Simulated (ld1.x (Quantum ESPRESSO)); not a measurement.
# S: generating and testing a TM potential

Do these settings give a usable potential? It is generated, then checked for transferability, scattering, ghosts and hardness.

Program: ld1.x (Quantum ESPRESSO) 7.5. Reference atom: LDA (PW92), scalar-relativistic, spherical and spin-unpolarised. All values are calculated.

### Step 1. Settings

Typed settings, in words:

```json
{
  "element": "sulfur (S, Z = 16)",
  "type": "norm-conserving Troullier–Martins (Kleinman–Bylander form)",
  "frozen core": "[Ne]",
  "valence charge": "6",
  "reference configuration": "3s2 3p2 (charge +2)",
  "partial waves": "3s (bound): rc 1.05 bohr; 3p (bound): rc 1.50 bohr; 3d channel at 0.1 Ry: rc 1.65 bohr",
  "local potential": "all-electron potential smoothed inside 1.50 bohr (lloc = -1)",
  "core correction": "Bessel-smoothed model core inside 0.65 bohr"
}
```

The outer shells as boxes (Hund's rule for the drawing; the calculation is spin-unpolarised):

```
[Ne] core
3s [↑↓]
3p [↑ ][↑ ][  ]
```

An earlier all-electron run gives the scale for the radii.

All-electron outer shells of the reference configuration (LDA (PW92), scalar-relativistic, ld1.x):

| shell | level (eV) | outermost node (bohr) | outermost maximum (bohr) |
| --- | --- | --- | --- |
| 3s | -39.40 | 0.60 | 1.37 |
| 3p | -28.07 | 0.57 | 1.50 |
| 3d | -13.17 | – | 1.87 |
| 4f | -3.84 | – | 6.22 |

### Step 2. Generation

Input file S.in:

```
 &input
   title='S', zed=16., rel=1, dft='PW', iswitch=3,
   config='[Ne] 3s2 3p2 3d-2',
   nld=3, rlderiv=1.80, eminld=-5.0, emaxld=5.0, deld=0.02
 /
 &inputp
   pseudotype=2, tm=.true., lloc=-1, rcloc=1.50,
   nlcc=.true., new_core_ps=.true., rcore=0.65,
   file_pseudopw='S.UPF', file_wfcaegen='ae.wfc', file_wfcncgen='nc.wfc', file_beta='beta', file_chi='chi'
 /
3
3S  1  0   2.00   0.00  1.05  1.05  0.0
3P  2  1   2.00   0.00  1.50  1.50  0.0
3D  3  2  -2.00   0.10  1.65  1.65  0.0
 &test
   configts(1)='3s2 3p2'
 /
```

Command:

```sh
$ ld1.x < S.in > S.out
```

What the program wrote to S.out (without the banner and most projector matrices):

```text
     Program LD1 v.7.5
     --------------------------- All-electron run ----------------------------

     S
     scalar relativistic calculation

     atomic number is 16.00
     dft =PW   lsd =0 sic =0 latt =0  beta=0.20 tr2=1.0E-14
     Exchange-correlation= PW
                           (   1   4   0   0   0   0   0)
     mesh =1151 r(mesh) =  99.72449 a.u. xmin = -7.00 dx = 0.01250
     1 Ry =  13.60569312 eV, c = 137.03599908

     n l     nl                  e(Ry)          e(Ha)          e(eV)
     1 0     1S 1( 2.00)      -178.1350       -89.0675     -2423.6505
     2 0     2S 1( 2.00)       -17.3813        -8.6907      -236.4850
     2 1     2P 1( 6.00)       -13.3980        -6.6990      -182.2886
     3 0     3S 1( 2.00)        -2.8956        -1.4478       -39.3972
     3 1     3P 1( 2.00)        -2.0633        -1.0317       -28.0730

     final scf error:  1.6E-15 reached in  23 iterations

     Etot =    -793.148161 Ry,    -396.574080 Ha,  -10791.330476 eV

     Ekin =     795.620201 Ry,     397.810100 Ha,   10824.964291 eV
     Encl =   -1868.711521 Ry,    -934.355761 Ha,  -25425.115495 eV
     Eh   =     326.962056 Ry,     163.481028 Ha,    4448.545393 eV
     Exc  =     -47.018896 Ry,     -23.509448 Ha,    -639.724665 eV

     normalization and overlap integrals

     s(1S/1S) =  1.000000  <r> =   0.0971  <r2> =    0.0127  r(max) =   0.0633
     s(2S/2S) =  1.000000  <r> =   0.4804  <r2> =    0.2747  r(max) =   0.3877
     s(2P/2P) =  1.000000  <r> =   0.4425  <r2> =    0.2449  r(max) =   0.3254
     s(3S/3S) =  1.000000  <r> =   1.5765  <r2> =    2.8563  r(max) =   1.3701
     s(3P/3P) =  1.000000  <r> =   1.7630  <r2> =    3.6227  r(max) =   1.4954

     ------------------------ End of All-electron run ------------------------

     --------------------- Generating NC pseudopotential ---------------------

      Generating local potential from pseudized AE potential:
      Matching radius rcloc =   1.5000

      Local pseudo, rcloc= 1.495 Estimated cut-off energy=    10.34 Ry

      Computing core charge for nlcc:

       r > 0.66 : true rho core
      Core charge pseudized with two Bessel functions
      Integrated core pseudo-charge :   7.53

      Wfc   3S  rcut= 1.054  Using Troullier-Martins method

      Wfc   3P  rcut= 1.495  Using Troullier-Martins method

      Wfc   3D  rcut= 1.653  Using Troullier-Martins method

     ------------------- End of pseudopotential generation -------------------

     [... the all-electron block is printed once more ...]


     Computing logarithmic derivative in   1.79262
     Computing logarithmic derivative in   1.79262
     Computing the partial wave expansion
     R is outside the sphere for l=    0 j= 0.00
     R is outside the sphere for l=    1 j= 0.00
     R is outside the sphere for l=    2 j= 0.00

     ---------------------- Testing the pseudopotential ----------------------

     S
     scalar relativistic calculation

     atomic number is 16.00   valence charge is  6.00
     dft =PW   lsd =0 sic =0 latt =0  beta=0.20 tr2=1.0E-14
     mesh =1151 r(mesh) =  99.72449 xmin = -7.00 dx = 0.01250

     n l     nl             e AE (Ry)        e PS (Ry)    De AE-PS (Ry)
     1 0     3S   1( 2.00)       -2.89564       -2.89563       -0.00001
     2 1     3P   1( 2.00)       -2.06333       -2.06333        0.00000

     eps = 1.6E-17  iter =  4

     Etot =    -793.148161 Ry,    -396.574080 Ha,  -10791.330476 eV
     Etotps =   -38.759336 Ry,     -19.379668 Ha,    -527.347630 eV

     Ekin =       5.680099 Ry,       2.840050 Ha,      77.281688 eV
     Encl =     -31.786432 Ry,     -15.893216 Ha,    -432.476441 eV
     Ehrt =       8.592662 Ry,       4.296331 Ha,     116.909116 eV
     Ecxc =     -24.332920 Ry,     -12.166460 Ha,    -331.066241 eV
     (Ecc =     -20.952999 Ry,     -10.476499 Ha,    -285.080069 eV)
     Epseu=       3.087255 Ry,       1.543628 Ha,      42.004247 eV

     ---------------------- End of pseudopotential test ----------------------
```

Run time: 1.2 s. Hardware: 1 thread of Neoverse-V1, shared host. (Generation and the later configuration tests together.)

All-electron and pseudo partial waves u(r) = r·R(r), from the program's wave files:

```tsv
r (bohr)	3s AE	3s PS
0.082	0.1804	0.0715
0.165	-0.1452	0.1382
0.248	-0.3806	0.1940
0.330	-0.4436	0.2362
0.413	-0.3753	0.2671
0.495	-0.2304	0.2919
0.578	-0.0483	0.3197
0.660	0.1380	0.3596
0.742	0.3131	0.4196
0.825	0.4690	0.5040
0.908	0.5992	0.6048
0.990	0.7014	0.7015
1.072	0.7782	0.7782
1.155	0.8324	0.8324
1.238	0.8657	0.8657
1.320	0.8808	0.8808
1.402	0.8811	0.8811
1.485	0.8692	0.8692
1.568	0.8476	0.8476
1.650	0.8188	0.8188
1.733	0.7841	0.7841
1.815	0.7459	0.7459
1.898	0.7047	0.7047
1.980	0.6627	0.6627
2.062	0.6202	0.6202
2.145	0.5774	0.5774
```

[end of part 1 of 2]
